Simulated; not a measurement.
# Eu2H3Cl: the cost of one run

Computed with an electronic-structure code (DFT PBE+U (U_eff = 6 eV on Eu 4f), scalar-relativistic, plane waves, PAW, unless a step's input says otherwise).

2 further runs of the same task are left out: 2 set aside as unsound or not needed. Runs told in other sessions of the task aren't counted.

## (1) Starting point

Symmetry: P-3m1, No. 164, trigonal system. Conventional cell: a = 4.045 Å, b = 4.045 Å, c = 6.777 Å, α = 90.00°, β = 90.00°, γ = 120.00°. Cl (site symmetry -3m) is surrounded by 6 Eu at 3.09 Å. Around Eu (site symmetry 3m) lie 7 H at 2.36 to 2.70 Å and 3 Cl at 3.09 Å. H (site symmetry 3m) has 4 Eu at 2.36 to 2.40 Å in its first shell of neighbours. H (site symmetry -3m) has 6 H at 2.56 Å and 6 Eu at 2.70 Å in its first shell of neighbours.

Coordinates:

```cif
data_structure
_symmetry_space_group_name_H-M 'P 1'
_symmetry_Int_Tables_number 1
_cell_length_a 4.0452
_cell_length_b 4.0452
_cell_length_c 6.7775
_cell_angle_alpha 90.000
_cell_angle_beta 90.000
_cell_angle_gamma 120.000
_cell_volume 96.04
loop_
_atom_site_label
_atom_site_type_symbol
_atom_site_fract_x
_atom_site_fract_y
_atom_site_fract_z
_atom_site_occupancy
Cl1 Cl 0.00000 0.00000 0.00000 1
Eu1 Eu 0.66667 0.33333 0.70070 1
Eu2 Eu 0.33333 0.66667 0.29930 1
H1 H 0.66667 0.33333 0.34622 1
H2 H 0.33333 0.66667 0.65378 1
H3 H 0.00000 0.00000 0.50000 1
```

The moments start at Eu 7.00 μB.

## (2) The first run (PBE+U, 6×6×4 mesh)

Contents of input.yaml:

```yaml
crystal:
  lattice:
    - [4.04518356, 0.0, 0.0]
    - [-2.02259178, 3.50323173, 0.0]
    - [0.0, 0.0, 6.77746667]
  atoms:
    - { symbol: Cl, position: [0.0, 0.0, 0.0] }
    - { symbol: Eu, position: [0.6666666667, 0.3333333333, 0.70069754], spin: 7.0 }
    - { symbol: Eu, position: [0.3333333333, 0.6666666667, 0.29930246], spin: 7.0 }
    - { symbol: H, position: [0.6666666667, 0.3333333333, 0.34621883] }
    - { symbol: H, position: [0.3333333333, 0.6666666667, 0.65378117] }
    - { symbol: H, position: [0.0, 0.0, 0.5] }
basis:
  ecutwfc: 420
kpoints:
  mp_grid: { grid: [6, 6, 4] }
hamiltonian:
  xc: pbe
  hubbard: { sites: [{ species: Eu, l: f, u_eff: 6.0 }] }
scf:
  occupations: { method: gaussian, width: 0.1 }
  lower_state_search: "off"
output:
  forces: true
  stress: true
  eigenvalues: true
  populations: true
  hubbard: { sites: [{ species: Eu, l: f }] }
magnetization:
  spin_polarized: true
```

Started as:

```
> dft run input.yaml --threads 8 --pin off --max-ram 14336MiB --backend cpu --events-out ev --progress --plain --runs-dir out
```

Q: Estimate wall time and peak memory on 8 threads of Arm Neoverse V1, shared host.

About 3.6 s, with a peak of 0.56 GiB.
